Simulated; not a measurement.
A first try at vertical energies of changing the electron count of C₂HBCl₂, SMILES C#CB(Cl)Cl, using the DFT code, driven from Python.

The script, `ip.py`:
```python
"""Vertical ionisation energy and electron affinity of C2HBCl2."""

from dataclasses import dataclass

import dft as az
from ase import Atoms


@dataclass
class RunConfig:
    basis: str = "def2-SVPD"
    functional: str = "r2scan0"


opts = RunConfig()


def total_energy(molecule, charge=0, unpaired=0):
    calc = (
        molecule.calculation()
        .basis(gaussian=opts.basis)
        .functional(opts.functional)
    )
    if charge:
        calc = calc.charge(charge)
    if unpaired:
        calc = calc.spin("collinear", total=unpaired)
    return calc.run(threads=1, backend="cpu").report()["free_energy_ev"]

atoms = Atoms(["C", "C", "B", "Cl", "Cl", "H"], positions=[
    [-1.0064, 0.2599, 1.3118],
    [-0.3093, 0.0798, 0.3817],
    [0.6151, -0.1984, -0.7987],
    [0.8537, -1.8934, -1.4773],
    [1.6019, 1.1724, -1.5681],
    [-1.713, 0.5157, 2.1043],
])
geometry = az.Crystal.molecule_from_ase(atoms)

# delta-SCF style differences, no relaxation
parent = total_energy(geometry, 0, 0)
cation = total_energy(geometry, 1, 1)
print(f"E(N)   = {parent:.5f} eV")
print(f"E(N-1) = {cation:.5f} eV  (1 unpaired)")
print(f"vertical ionisation energy {cation - parent:.3f} eV")
anion = total_energy(geometry, -1, 1)
print(f"E(N+1) = {anion:.5f} eV  (1 unpaired)")
print(f"vertical electron affinity {parent - anion:.3f} eV" + ("" if anion < parent else " (unbound in this basis)"))
print(f"fundamental gap IP - EA = {cation + anion - 2 * parent:.3f} eV")
```

```console
$ python ip.py
Traceback (most recent call last):
  File "ip.py", line 41, in <module>
    parent = total_energy(geometry, 0, 0)
  File "ip.py", line 28, in total_energy
    return calc.run(threads=1, backend="cpu").report()["free_energy_ev"]
           ~~~~~~~~~~~~~~~~~~~~~~~~~~~~~~~~~~~~~~~~~^^
TypeError: 'dict' object is not callable
```

Why does it end like this?

The fault: report is a dict, not a method. The change:

```diff
--- before
+++ after
@@ -27,3 +27,3 @@
         calc = calc.spin("collinear", total=unpaired)
-    return calc.run(threads=1, backend="cpu").report()["free_energy_ev"]
+    return calc.run(threads=1, backend="cpu").report["free_energy_ev"]
```

With that change:

Running `python ip.py` prints:
```text
E(N)   = -27798.76209 eV
E(N-1) = -27787.65698 eV  (1 unpaired)
vertical ionisation energy 11.105 eV
E(N+1) = -27799.78861 eV  (1 unpaired)
vertical electron affinity 1.027 eV
fundamental gap IP - EA = 10.079 eV
```

Reading the output:
- Total energies depend on the basis set; only differences at equal settings carry meaning.
- The geometry is a force-field or estimated start, not a minimum of this method, and the basis set is short of its limit. All parts are taken at fixed geometry, without zero-point energy. At an unrelaxed start these energies can be a whole eV from those at the minimum, and a small affinity can change sign.
- Hardware and time: 48 s on 1 thread of Intel(R) Xeon(R) Processor @ 2.30GHz (shared host), peak memory 0.67 GiB.
